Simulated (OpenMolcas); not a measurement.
# C: a chain of runs

Wanted: a series of 9 runs (UHF/def2-TZVPP, CASSCF(4,4)/def2-TZVPP, CASPT2(4,4)/def2-TZVPP, CASPT2[IPEA 0](4,4)/def2-TZVPP, SC-NEVPT2(4,4)/def2-TZVPP, PC-NEVPT2(4,4)/def2-TZVPP, MC-PDFT[tPBE](4,4)/def2-TZVPP, MC-PDFT[ftPBE](4,4)/def2-TZVPP, and more) of C. 

The results are computed with OpenMolcas 26.06.

34 further runs of the same task are left out: 34 set aside as unsound or not needed.

**1. A single-point energy at UHF/def2-TZVPP (run 1)**

Input file step1.inp:

```
* C Hartree-Fock
>>> EXPORT MOLCAS_PRINT=2

&GATEWAY
 BasLib=$CurrDir
 Coord
 1
 angstrom
 C        0.000000       0.000000       0.000000
 Basis=def2-TZVPP
 Group=NoSym

&SEWARD

&SCF
 UHF
 Spin=3
 PrOrbitals=0
```

The basis set def2-TZVPP is read from a file made from the Basis Set Exchange's data (not shown).

Command:

```sh
$ export MOLCAS_MEM=1860
$ pymolcas step1.inp > step1.log
```

The program printed:

```text
--- Start Module: gateway ---
[...]
--- Stop Module: gateway /rc=_RC_ALL_IS_WELL_ ---
--- Start Module: seward ---
[...]
      Basis functions           31
--- Stop Module: seward /rc=_RC_ALL_IS_WELL_ ---
--- Start Module: scf ---
[...]
       Convergence after  19 Iterations
[...]
::    Total SCF energy                                -37.6924788288
[...]
      Total spin, S                                     1.0033232183
[...]
      Total electronic charge=    6.000000
      Total            charge=   -0.000000
[...]
      Dipole Moment (debye):
      Origin of the operator (angstrom)=    0.0000    0.0000    0.0000
                   X=  1.1718E-15               Y= -1.7983E-15               Z= -4.3269E-17           Total=  2.1469E-15
      Quadrupole Moment (debye*angstrom):
[...]
--- Stop Module: scf /rc=_RC_ALL_IS_WELL_ ---
[...]
```

It took 1.7 s on 1 thread of Arm Neoverse V2, shared host; peak memory 0.37 GiB.

**2. The C atom: the energy at CASSCF(4,4)/def2-TZVPP (run 2)**

Input file step2.inp:

```
>>> EXPORT MOLCAS_PRINT=2

&GATEWAY
  BasLib=$CurrDir
  Coord
  1
  angstrom
  C        0.000000       0.000000       0.000000
  Basis=def2-TZVPP
  Group=NoSym

&SEWARD

&RASSCF
  FileOrb=$CurrDir/step1.UnaOrb
  Spin=3
  Nactel=4 0 0
  Inactive=1
  Ras2=4
  OrbListing=Nothing
```

The basis set def2-TZVPP is read from a file made from the Basis Set Exchange's data (not shown).

Run the same way, it converges to -37.69755 Eh (log not shown).

Run 3 isn't shown in full; the table further down has it.

**3. The C atom: a single-point energy at CASPT2[IPEA 0](4,4)/def2-TZVPP (run 4)**

Input file step4.input:

```
&GATEWAY
  BasLib=$CurrDir
  Coord
  1
  angstrom
  C        0.000000       0.000000       0.000000
  Basis=def2-TZVPP
  Group=NoSym

&SEWARD

&RASSCF
  FileOrb=$CurrDir/step2.RasOrb
  Spin=3
  Nactel=4 0 0
  Inactive=1
  Ras2=4
  OrbListing=Nothing

&CASPT2
  IPEA=0
  Imaginary=0.1
  Frozen=1
```

The basis set def2-TZVPP is read from a file made from the Basis Set Exchange's data (not shown).

Run the same way, it converges to -37.76689 Eh (log not shown).

Runs 5 to 8 aren't shown in full; the table further down has their settings and results.

**4. The C atom: the energy at MRCI(4,4)/def2-TZVPP (run 9)**

Input file step9.input:

```
* C MRCI
&gateway
baslib
$CurrDir
coord
1
angstrom
C        0.000000       0.000000       0.000000
basis
def2-TZVPP
group
NoSym
&seward
&rasscf
fileorb
$CurrDir/step2.RasOrb
spin
3
nactel
4 0 0
inactive
1
ras2
4
orblisting
Nothing
&motra
lumorb
frozen
1
&guga
electrons
4
spin
3
inactive
0
active
4
ciall
1
&mrci
sdci
```

The basis set def2-TZVPP is read from a file made from the Basis Set Exchange's data (not shown).

Run the same way, it converges to -37.77956 Eh (log not shown).

**5. All runs side by side**

```
run                           level   active rule  inactive  energy (Eh)  dipole moment (D) of the reference  wall time
  1                  UHF/def2-TZVPP             –         –   -37.692479                                0.00      1.7 s
  2          CASSCF(4,4)/def2-TZVPP  full valence         1   -37.697550                                0.00      1.6 s
  3          CASPT2(4,4)/def2-TZVPP  full valence         1   -37.761972                                0.00      1.6 s
  4  CASPT2[IPEA 0](4,4)/def2-TZVPP  full valence         1   -37.766894                                0.00      1.6 s
  5       SC-NEVPT2(4,4)/def2-TZVPP  full valence         1   -37.755304                                0.00      1.6 s
  6       PC-NEVPT2(4,4)/def2-TZVPP  full valence         1   -37.755511                                0.00      1.6 s
  7   MC-PDFT[tPBE](4,4)/def2-TZVPP  full valence         1   -37.789604                                0.00      1.7 s
  8  MC-PDFT[ftPBE](4,4)/def2-TZVPP  full valence         1   -37.803383                                0.00      1.8 s
  9            MRCI(4,4)/def2-TZVPP  full valence         1   -37.779561                                0.00      1.8 s
```

**6. Results**

```
                                     quantity         value
                  C atom, run 9: total energy  -37.77956 Eh
C atom, run 9: dipole moment (CASSCF density)        0.00 D
```

What this shows: Below the UHF energy at the same shape and in the same basis (def2-TZVPP): CASSCF(4,4) -5.1 mEh; CASPT2(4,4) -69.5 mEh; CASPT2[IPEA 0](4,4) -74.4 mEh; SC-NEVPT2(4,4) -62.8 mEh; PC-NEVPT2(4,4) -63.0 mEh; MRCI(4,4) -87.1 mEh. Active-space methods hold only the correlation inside their space unless a perturbation or CI step follows. All runs together took 15 s, the longest 1.8 s.
